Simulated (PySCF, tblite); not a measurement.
**Si₄H₉F, a cluster model of a surface site (silicon-backed Si): NMR shifts, core binding energies and electronic excitations**

What NMR shifts, core binding energies and electronic excitations should one expect for `F[Si]([SiH3])([SiH3])[SiH3]`?

Programs: tblite 0.8.0 and PySCF 2.14.0. All values are calculated, for the isolated system unless a continuum is named. Atoms count from 0, parts from 1.

## (1) The system as given

14 atoms, charge 0, multiplicity 1; geometry: distance geometry start.

## (2) Geometry optimisation with GFN2-xTB

Job settings and geometry (Å):

```
{"job": {"kind": "relax", "xc": "GFN2-xTB", "basis": "xTB"}, "charge": 0, "multiplicity": 1}
Si     0.881006     0.769791    -1.446800
Si    -0.672831     0.683760     0.154522
Si    -1.409099    -1.406701     0.373342
Si     0.207536     1.375566     2.060859
F     -1.953863     1.689611    -0.279106
H      1.158537     2.104036    -1.747647
H      0.378584     0.107062    -2.588079
H      2.038878     0.093950    -0.990220
H     -2.349242    -1.673051    -0.639982
H     -0.324061    -2.299056     0.254329
H     -2.016807    -1.539145     1.679458
H      1.500554     0.760688     2.238964
H     -0.632957     1.000135     3.147280
H      0.361981     2.805477     2.040707
```

Method: GFN2-xTB geometry optimisation, gas phase.

Started as:

```bash
OMP_NUM_THREADS=1 python cluster_run.py task.json out
```

This one command runs all jobs of the session in turn.

Output:

```text
step      E/eV     max force
  0    -441.91287    1.878
  1    -442.09600    0.938
  2    -442.22597    0.835
  3    -442.27720    0.634
  4    -442.33245    0.412
  5    -442.35985    0.434
  6    -442.40439    0.623
  7    -442.44849    0.763
  8    -442.49319    0.679
  9    -442.52856    0.482
 10    -442.54363    0.192
 11    -442.54758    0.165
 12    -442.55025    0.139
 13    -442.55302    0.184
 14    -442.55708    0.180
 15    -442.56059    0.153
 16    -442.56271    0.117
 17    -442.56369    0.094
 18    -442.56442    0.104
 19    -442.56533    0.134
 20    -442.56648    0.169
 21    -442.56812    0.203
 22    -442.57075    0.232
 23    -442.57464    0.237
 24    -442.57875    0.208
 25    -442.58168    0.168
 26    -442.58333    0.127
 27    -442.58466    0.126
 28    -442.58672    0.142
 29    -442.58935    0.167
 30    -442.59116    0.113
 31    -442.59173    0.041
 32    -442.59183    0.012
 33    -442.59185    0.012
 34    -442.59187    0.014
 35    -442.59190    0.019
 36    -442.59194    0.019
 37    -442.59198    0.017
 38    -442.59200    0.011
 39    -442.59201    0.010
 40    -442.59202    0.010
 41    -442.59204    0.012
 42    -442.59205    0.014
 43    -442.59206    0.014
 44    -442.59207    0.011
 45    -442.59208    0.006
```

The steps of the relaxation: (not every step is listed)

| step | energy from step 0 (eV) | largest force (eV/Å) |
| --- | --- | --- |
| 0 | 0.0000 | 1.8778 |
| 1 | -0.1831 | 0.9377 |
| 2 | -0.3131 | 0.8343 |
| 3 | -0.3643 | 0.6338 |
| 4 | -0.4196 | 0.4126 |
| 5 | -0.4470 | 0.4340 |
| 6 | -0.4915 | 0.6226 |
| 7 | -0.5356 | 0.7625 |
| 8 | -0.5803 | 0.6788 |
| 11 | -0.6347 | 0.1653 |
| 14 | -0.6442 | 0.1806 |
| 17 | -0.6508 | 0.0941 |
| 20 | -0.6536 | 0.1681 |
| 23 | -0.6618 | 0.2374 |
| 26 | -0.6705 | 0.1269 |
| 29 | -0.6765 | 0.1662 |
| 32 | -0.6790 | 0.0117 |
| 35 | -0.6790 | 0.0185 |
| 38 | -0.6791 | 0.0112 |
| 40 | -0.6791 | 0.0095 |
| 41 | -0.6792 | 0.0116 |
| 42 | -0.6792 | 0.0140 |
| 43 | -0.6792 | 0.0144 |
| 44 | -0.6792 | 0.0114 |
| 45 | -0.6792 | 0.0062 |

Close pairs (by a distance rule), those that changed most:

```
   bond  before (Å)  after (Å)  change (Å)
Si1–Si3       2.211      2.333      +0.123
Si1–Si2       2.227      2.334      +0.107
Si0–Si1       2.233      2.334      +0.101
 Si0–H5       1.396      1.465      +0.070
 Si2–H8       1.408      1.465      +0.057
 Si2–H9       1.410      1.467      +0.057
 Si0–H6       1.412      1.466      +0.054
 Si0–H7       1.416      1.466      +0.050
```

## (3) Optimising the geometry at PBE0-D3(BJ)/def2-SVP

Job settings and geometry (Å):

```
{"job": {"xc": "PBE0", "basis": "def2-SVP", "d3": "d3bj", "grid": 2, "kind": "geom", "shake": 0.01}, "charge": 0, "multiplicity": 1}
Si     1.150088     0.475230    -1.907452
Si    -0.334206     0.252092    -0.108200
Si    -1.355941    -1.843582     0.068109
Si     0.457525     1.171617     1.901573
F     -1.594516     1.232866    -0.519268
H      1.433608     1.897759    -2.252028
H      0.654488    -0.128475    -3.144720
H      2.419985    -0.140274    -1.589341
H     -2.325245    -2.118114    -0.948341
H     -0.311838    -2.886802    -0.007928
H     -2.029549    -2.041987     1.367359
H      1.753831     0.622962     2.226117
H     -0.470713     0.861647     3.035201
H      0.546006     2.630453     1.893328
```

Output:

```text
step   0  E = -1262.22781336  max force = 0.020468
step   1  E = -1262.23612332  max force = 0.002348
step   2  E = -1262.23652210  max force = 0.000805
step   3  E = -1262.23674753  max force = 0.000916
step   4  E = -1262.23688055  max force = 0.001380
step   5  E = -1262.23708046  max force = 0.001448
step   6  E = -1262.23718315  max force = 0.000616
step   7  E = -1262.23726573  max force = 0.001046
step   8  E = -1262.23733568  max force = 0.001754
step   9  E = -1262.23739294  max force = 0.001653
step  10  E = -1262.23741347  max force = 0.000869
step  11  E = -1262.23741518  max force = 0.000163
optimisation converged
```

Wall time 74 s (1 thread of AMD EPYC 9R45, shared host); peak memory 0.68 GiB.

Relaxation path:

| step | energy from step 0 (eV) | largest force component (eV/Å) |
| --- | --- | --- |
| 0 | 0.0000 | 1.0525 |
| 1 | -0.2261 | 0.1207 |
| 2 | -0.2370 | 0.0414 |
| 3 | -0.2431 | 0.0471 |
| 4 | -0.2467 | 0.0710 |
| 5 | -0.2522 | 0.0745 |
| 6 | -0.2550 | 0.0317 |
| 7 | -0.2572 | 0.0538 |
| 8 | -0.2591 | 0.0902 |
| 9 | -0.2607 | 0.0850 |
| 10 | -0.2612 | 0.0447 |
| 11 | -0.2613 | 0.0084 |

Close pairs (by a distance rule), those that changed most:

```csv
bond,before (Å),after (Å),change (Å)
Si2–H8,1.431,1.495,+0.064
Si3–H11,1.445,1.497,+0.052
Si0–H7,1.447,1.496,+0.050
Si3–H13,1.462,1.495,+0.033
Si0–H6,1.463,1.495,+0.032
Si2–H9,1.478,1.497,+0.019
Si2–H10,1.477,1.495,+0.018
Si1–Si2,2.338,2.348,+0.010
```

The final coordinates are the input of the step that follows.

```csv
at the end point,value
point group (found at 0.08 Å tolerance),C3
"rotational constants (GHz, main isotopes)","1.452, 1.448, 1.029"
dipole moment (D),1.19
```

## (4) Chemical shifts: PBE0/pcSseg-1

Job settings and geometry (Å):

```
{"job": {"kind": "nmr", "xc": "PBE0", "basis": "pcSseg-1"}, "charge": 0, "multiplicity": 1}
Si     1.028201     0.557060    -1.894522
Si    -0.520209     0.352205    -0.142144
Si    -1.178329    -1.887530     0.109781
Si     0.411499     1.148020     1.860657
F     -1.845204     1.255473    -0.507754
H      1.450059     1.981440    -2.060728
H      0.444313     0.062343    -3.178508
H      2.226256    -0.270955    -1.550533
H     -1.806087    -2.400329    -1.146166
H      0.047202    -2.692968     0.408170
H     -2.144892    -2.034724     1.240532
H      1.595981     0.292074     2.183571
H     -0.575550     1.057578     2.979479
H      0.860666     2.566058     1.712417
```

Method: GIAO PBE0/pcSseg-1 NMR shielding, non-relativistic, gas phase.

Output:

```text
coarse grid: 13168 points
cycle   1  E = -1262.5425305934  dE = -2.188e-01  |g| = 5.386e-01  |ddm| = 3.239e+00
cycle   2  E = -1262.4548227629  dE =  8.771e-02  |g| = 9.306e-01  |ddm| = 1.256e+00
cycle   3  E = -1262.5917531446  dE = -1.369e-01  |g| = 3.347e-02  |ddm| = 8.694e-01
cycle   4  E = -1262.5919029439  dE = -1.498e-04  |g| = 1.479e-02  |ddm| = 6.198e-02
cycle   5  E = -1262.5919600906  dE = -5.715e-05  |g| = 3.626e-03  |ddm| = 2.798e-02
cycle   6  E = -1262.5919644341  dE = -4.344e-06  |g| = 2.952e-04  |ddm| = 6.093e-03
final grid: 107656 points
cycle   7  E = -1262.6234952591  dE = -1.234e-05  |g| = 1.927e-03  |ddm| = 1.201e-02
cycle   8  E = -1262.6234954276  dE = -1.685e-07  |g| = 8.997e-04  |ddm| = 2.169e-03
cycle   9  E = -1262.6234955203  dE = -9.267e-08  |g| = 2.159e-04  |ddm| = 1.032e-03
cycle  10  E = -1262.6234955319  dE = -1.161e-08  |g| = 6.981e-05  |ddm| = 2.831e-04
cycle  11  E = -1262.6234955325  dE = -6.278e-10  |g| = 1.879e-05  |ddm| = 7.901e-05
converged SCF energy = -1262.6234955325

GIAO shielding tensors (ppm)
atom      isotropic    diamagn.    paramagn.     s11        s22        s33       span
  0 Si     455.805     880.549    -424.744    446.634    453.428    467.352     20.718
  1 Si     308.271     878.753    -570.481    221.862    222.339    480.614    258.751
  2 Si     455.777     880.545    -424.768    446.659    453.210    467.461     20.802
  3 Si     455.753     880.561    -424.808    446.026    453.727    467.506     21.480
  4 F      449.495     468.999     -19.504    375.232    486.341    486.912    111.680
  5 H       27.398      29.094      -1.696     24.014     25.570     32.610      8.597
  6 H       27.396      29.085      -1.689     24.013     25.556     32.618      8.605
  7 H       27.912      29.586      -1.674     25.150     26.084     32.502      7.351
  8 H       27.389      29.077      -1.687     24.016     25.537     32.616      8.600
  9 H       27.916      29.593      -1.677     25.157     26.097     32.492      7.335
 10 H       27.404      29.098      -1.694     24.009     25.588     32.616      8.607
 11 H       27.916      29.603      -1.688     25.161     26.100     32.486      7.325
 12 H       27.392      29.092      -1.700     24.021     25.541     32.613      8.593
 13 H       27.404      29.110      -1.706     24.003     25.586     32.623      8.620
```

It took 10 s on 1 thread of AMD EPYC 9R45, shared host; peak memory 0.87 GiB.

Shifts follow as δ = σ(reference) − σ, with reference shieldings (ppm) from runs at the same level and on the same kind of geometry: ¹H TMS 31.27, ²⁹Si TMS 352.0, ¹⁹F CFCl3 177.2. The references are single molecules in the gas phase. Atoms listed in one row are averaged.

```csv
atoms,environment,σ (ppm),δ (ppm)
"H6, H8, H10",hydrogen on a silicon bonded to Si,27.40,3.87
"H5, H12, H13",hydrogen on a silicon bonded to Si,27.40,3.87
"H7, H9, H11",hydrogen on a silicon bonded to Si,27.91,3.35
Si1,"silicon bonded to F, 3 Si",308.3,43.7
"Si0, Si2, Si3","silicon bonded to Si, 3 H",455.8,-103.8
F4,fluorine bonded to Si,449.5,-272.2
```

Charges from the same density, by scheme (e):

```
        atoms  Mulliken    IAO  Hirshfeld  ESP fit
Si0, Si2, Si3      0.18   0.26       0.21     0.16
          Si1      0.32   0.54       0.20     0.31
           F4     -0.43  -0.53      -0.22    -0.28
```

Mayer bond orders: Si0–Si1 0.86, Si1–Si2 0.86, Si1–Si3 0.86, Si1–F4 0.86.

## (5) Core-electron binding energies: SCAN, X2C

Settings changed since step 4:

```diff
@@ -1,2 +1,2 @@
-{"job": {"kind": "nmr", "xc": "PBE0", "basis": "pcSseg-1"}, "charge": 0, "multiplicity": 1}
+{"job": {"kind": "xps", "holes": 5}, "charge": 0, "multiplicity": 1}
 Si     1.028201     0.557060    -1.894522
```

With the program's defaults for keys left out, this is: delta-SCF UKS SCAN, pcX-2 on the ionised atom, pcseg-1 elsewhere, spin-free X2C.

Output:

```text
ground state, core basis on atom 0 (Si), 173 functions
  cycle   1  E = -1265.52345437  |g| = 4.90e-01
  cycle   2  E = -1265.37403826  |g| = 1.07e+00
  cycle   3  E = -1265.56581579  |g| = 4.42e-02
  cycle   4  E = -1265.56612873  |g| = 2.77e-02
  cycle   5  E = -1265.56643564  |g| = 3.90e-03
  cycle   6  E = -1265.56644137  |g| = 9.88e-04
  cycle   7  E = -1265.56644163  |g| = 3.11e-04
  E(ground) = -1265.64514112 Eh
hole in Si 2p of atom 0
  cycle   1  E = -1261.29300328  |g| = 1.23e+00
  cycle   2  E = -1261.04241126  |g| = 1.15e+00
  cycle   3  E = -1261.56509134  |g| = 2.96e-01
  cycle   4  E = -1261.62122909  |g| = 1.47e-01
  cycle   5  E = -1261.62713810  |g| = 7.63e-02
  cycle   6  E = -1261.62971386  |g| = 1.12e-02
  cycle   7  E = -1261.62979184  |g| = 2.99e-03
  cycle   8  E = -1261.62979773  |g| = 6.05e-04
  cycle   9  E = -1261.62979743  |g| = 3.16e-04
  E(ion) = -1261.72007449 Eh   <S^2> = 0.7523   hole on atom = 1.002   binding energy = 106.807 eV
  2p3/2 = 106.595 eV   2p1/2 = 107.218 eV
ground state, core basis on atom 1 (Si), 173 functions
  cycle   1  E = -1265.57318658  |g| = 2.88e-01
  cycle   2  E = -1265.57324261  |g| = 3.93e-02
  cycle   3  E = -1265.57310530  |g| = 4.22e-02
  cycle   4  E = -1265.57343210  |g| = 1.28e-02
  cycle   5  E = -1265.57346478  |g| = 2.17e-03
  cycle   6  E = -1265.57346339  |g| = 1.97e-04
  E(ground) = -1265.65241702 Eh
hole in Si 2p of atom 1
  cycle   1  E = -1261.26987740  |g| = 1.24e+00
  cycle   2  E = -1260.64952637  |g| = 1.43e+00
  cycle   3  E = -1261.51452527  |g| = 3.67e-01
  cycle   4  E = -1261.60903014  |g| = 1.29e-01
  cycle   5  E = -1261.61301078  |g| = 9.67e-02
  cycle   6  E = -1261.61678254  |g| = 6.46e-03
  cycle   7  E = -1261.61679406  |g| = 2.53e-03
  cycle   8  E = -1261.61680163  |g| = 4.97e-04
  E(ion) = -1261.70782653 Eh   <S^2> = 0.7515   hole on atom = 1.002   binding energy = 107.338 eV
  2p3/2 = 107.071 eV   2p1/2 = 107.698 eV
ground state, core basis on atom 4 (F), 162 functions
  cycle   1  E = -1265.52085517  |g| = 1.27e-01
  cycle   2  E = -1265.51956647  |g| = 1.11e-01
  cycle   3  E = -1265.52073723  |g| = 7.00e-02
  cycle   4  E = -1265.52139481  |g| = 7.72e-03
  cycle   5  E = -1265.52141621  |g| = 5.71e-04
  cycle   6  E = -1265.52141685  |g| = 9.79e-05
  E(ground) = -1265.64400531 Eh
hole in F 1s of atom 4
  cycle   1  E = -1239.18377986  |g| = 2.59e+00
  cycle   2  E = -1239.02613941  |g| = 2.16e+00
  cycle   3  E = -1240.03102780  |g| = 3.45e-01
  cycle   4  E = -1240.06321290  |g| = 1.96e-01
  cycle   5  E = -1240.09572994  |g| = 3.21e-02
  cycle   6  E = -1240.09643295  |g| = 1.22e-02
  cycle   7  E = -1240.09655458  |g| = 2.05e-03
  cycle   8  E = -1240.09655743  |g| = 3.87e-04
  E(ion) = -1240.22505665 Eh   <S^2> = 0.7568   hole on atom = 1.000   binding energy = 691.685 eV
```

Wall time 14 s (1 thread of AMD EPYC 9R45, shared host); peak memory 0.64 GiB.

The holes in one table. −ε is the ground-state orbital energy:

```csv
hole,stands for,environment,ΔSCF (eV; 2p as the shell's mean),−ε (eV),⟨S²⟩
Si2p on Si0,"Si0, Si2, Si3","silicon bonded to Si, 3 H",106.80,96.4,0.752
Si2p on Si1,Si1,"silicon bonded to F, 3 Si",107.28,97.1,0.751
F1s on F4,F4,fluorine bonded to Si,691.68,666.3,0.757
```

Each hole run stands for the others of its class of like atoms.

With the spin-orbit splitting: Si0 2p3/2 106.60, 2p1/2 107.22 eV; Si1 2p3/2 107.07, 2p1/2 107.70 eV. The table gives each 2p level as the mean over the whole 2p shell (two parts 2p3/2, one part 2p1/2), which differs a little from the single hole in the log.

## (6) Ultraviolet spectrum: CAM-B3LYP/def2-SVPD

Settings changed since step 5:

```diff
@@ -1,2 +1,2 @@
-{"job": {"kind": "xps", "holes": 5}, "charge": 0, "multiplicity": 1}
+{"job": {"kind": "uv", "xc": "CAM-B3LYP", "basis": "def2-SVPD", "nstates": 6, "ntriplets": 2, "ip": true}, "charge": 0, "multiplicity": 1}
 Si     1.028201     0.557060    -1.894522
```

Level: TDDFT CAM-B3LYP/def2-SVPD, vertical, gas phase, core orbitals frozen in the response.

Output:

```text
coarse grid: 13168 points
cycle   1  E = -1262.6015479050  dE = -2.839e-01  |g| = 5.293e-01  |ddm| = 3.935e+00
cycle   2  E = -1262.5662215867  dE =  3.533e-02  |g| = 7.632e-01  |ddm| = 1.158e+00
cycle   3  E = -1262.6620896535  dE = -9.587e-02  |g| = 3.761e-02  |ddm| = 5.789e-01
cycle   4  E = -1262.6625372310  dE = -4.476e-04  |g| = 1.561e-02  |ddm| = 1.315e-01
cycle   5  E = -1262.6626280806  dE = -9.085e-05  |g| = 2.672e-03  |ddm| = 4.299e-02
cycle   6  E = -1262.6626309772  dE = -2.897e-06  |g| = 4.548e-04  |ddm| = 7.426e-03
final grid: 107656 points
cycle   7  E = -1262.8201206652  dE = -4.451e-06  |g| = 1.005e-03  |ddm| = 1.894e-02
cycle   8  E = -1262.8201206326  dE =  3.263e-08  |g| = 1.235e-03  |ddm| = 2.719e-03
cycle   9  E = -1262.8201208754  dE = -2.428e-07  |g| = 9.057e-05  |ddm| = 8.752e-04
cycle  10  E = -1262.8201208777  dE = -2.299e-09  |g| = 2.281e-05  |ddm| = 2.566e-04
cycle  11  E = -1262.8201208779  dE = -2.278e-10  |g| = 4.860e-06  |ddm| = 7.492e-05
converged SCF energy = -1262.8201208779

Static polarisability (au): isotropic 120.724, principal 98.557 131.757 131.859

Singlet excitations
state   eV       nm        f      main configurations
  1   5.6570    219.2   0.01358   H->L 0.96
  2   5.6623    219.0   0.01381   H-1->L 0.96
  3   6.4505    192.2   0.00001   H-1->L+1 0.42, H->L+2 0.42
  4   6.7446    183.8   0.00345   H->L+1 0.45, H-1->L+2 0.41
  5   6.9714    177.8   0.19461   H->L+2 0.43, H-1->L+1 0.43
  6   6.9767    177.7   0.19447   H-1->L+2 0.45, H->L+1 0.41

Triplet excitations (Tamm-Dancoff, eV): 5.0366 5.0436
Vertical ionisation energy (delta-SCF) = 9.7757 eV
Vertical electron affinity (delta-SCF) = -0.4252 eV
```

It took 68 s on 1 thread of AMD EPYC 9R45, shared host; peak memory 1 GiB.

The orbitals next to the gap, with their largest atomic shares:

```
orbital      eV                         atoms
 HOMO−3  -11.38   Si2 29 %, H9 22 %, Si3 10 %
 HOMO−2  -11.29  Si3 16 %, Si0 16 %, Si2 15 %
 HOMO−1   -9.18  Si1 29 %, Si0 25 %, Si2 16 %
   HOMO   -9.18  Si1 29 %, Si3 26 %, Si2 14 %
   LUMO   -0.10  Si1 32 %, Si3 14 %, Si0 14 %
 LUMO+1    0.60  Si2 20 %, Si0 18 %, Si1 18 %
 LUMO+2    0.61  Si3 21 %, Si1 18 %, Si0 15 %
```

With each of the 6 states as a Gaussian band of 0.4 eV half-width at 1/e, the curve within the window shown has maxima at 219 nm (ε 1,100), 177 nm (ε 16,000) L/(mol cm). Beyond the last state computed it falls off for lack of states. The curve at chosen wavelengths:

```csv
nm,ε (L/mol/cm)
170,8911
173,13009
176,15541
179,15492
182,13115
185,9583
188,6135
191,3497
194,1819
197,921
200,544
203,475
206,572
208,681
211,860
214,1011
217,1097
220,1101
223,1029
226,900
229,740
232,575
235,424
238,298
241,200
244,129
```

Further results of this job:

| property | computed |
| --- | --- |
| dipole moment (D) | 1.35 |
| polarisability (Å³) | 17.89 |
| HOMO–LUMO gap (eV) | 9.07 |
| −ε(HOMO) (eV) | 9.18 |

## (7) Results

| quantity | value |
| --- | --- |
| point group | C3 |
| rotational constants (main isotopes) | 1.45, 1.45, 1.03 GHz |
| ¹H shifts against TMS (PBE0/pcSseg-1) | 3.87, 3.87, 3.35 ppm |
| ²⁹Si shifts against TMS (PBE0/pcSseg-1) | 43.7, -103.8 ppm |
| ¹⁹F shifts against CFCl3 (PBE0/pcSseg-1) | -272.2 ppm |
| Si2p binding energies, SCAN/pcX-2 | Si1 107.28, Si0 106.80 eV |
| F1s binding energies, SCAN/pcX-2 | F4 691.68 eV |
| lowest singlet (CAM-B3LYP/def2-SVPD) | 5.66 eV (219 nm), f = 0.014 |
| brightest single state of those computed | state 5, 6.97 eV, f = 0.195 |
| lowest triplet | 5.04 eV |
| vertical ionisation energy (ΔSCF) | 9.78 eV |
| vertical electron affinity (ΔSCF) | -0.43 eV (unbound: the value hangs on the basis) |

With PBE0/def2-SVP: Over 11 steps the energy fell by 0.261 eV; of the bonded pairs, Si2–H8 changed most, 1.431 to 1.495 Å. At PBE0/pcSseg-1: Shielding is most anisotropic at Si1 (span 259 ppm, paramagnetic term -570 ppm). The Si2p levels kept as sound span 0.48 eV, from Si0 (silicon bonded to Si, 3 H) up to Si1 (silicon bonded to F, 3 Si). The first singlet state (HOMO→LUMO 0.96) lies at 5.66 eV and is weak; of the 6 states computed, the strongest absorption comes from states 5 to 6 together at 6.97 eV (the last computed, so partners may be missing). The lowest triplet lies 0.62 eV below the lowest singlet (triplets in Tamm-Dancoff, singlets in full TDDFT). ΔSCF puts the ionisation energy at 9.78 eV, 0.60 eV above −ε(HOMO). A capped cluster stands for the solid here, so long-range fields and strain are missing, and bands or shifts of the capping hydrogens have no counterpart in it.
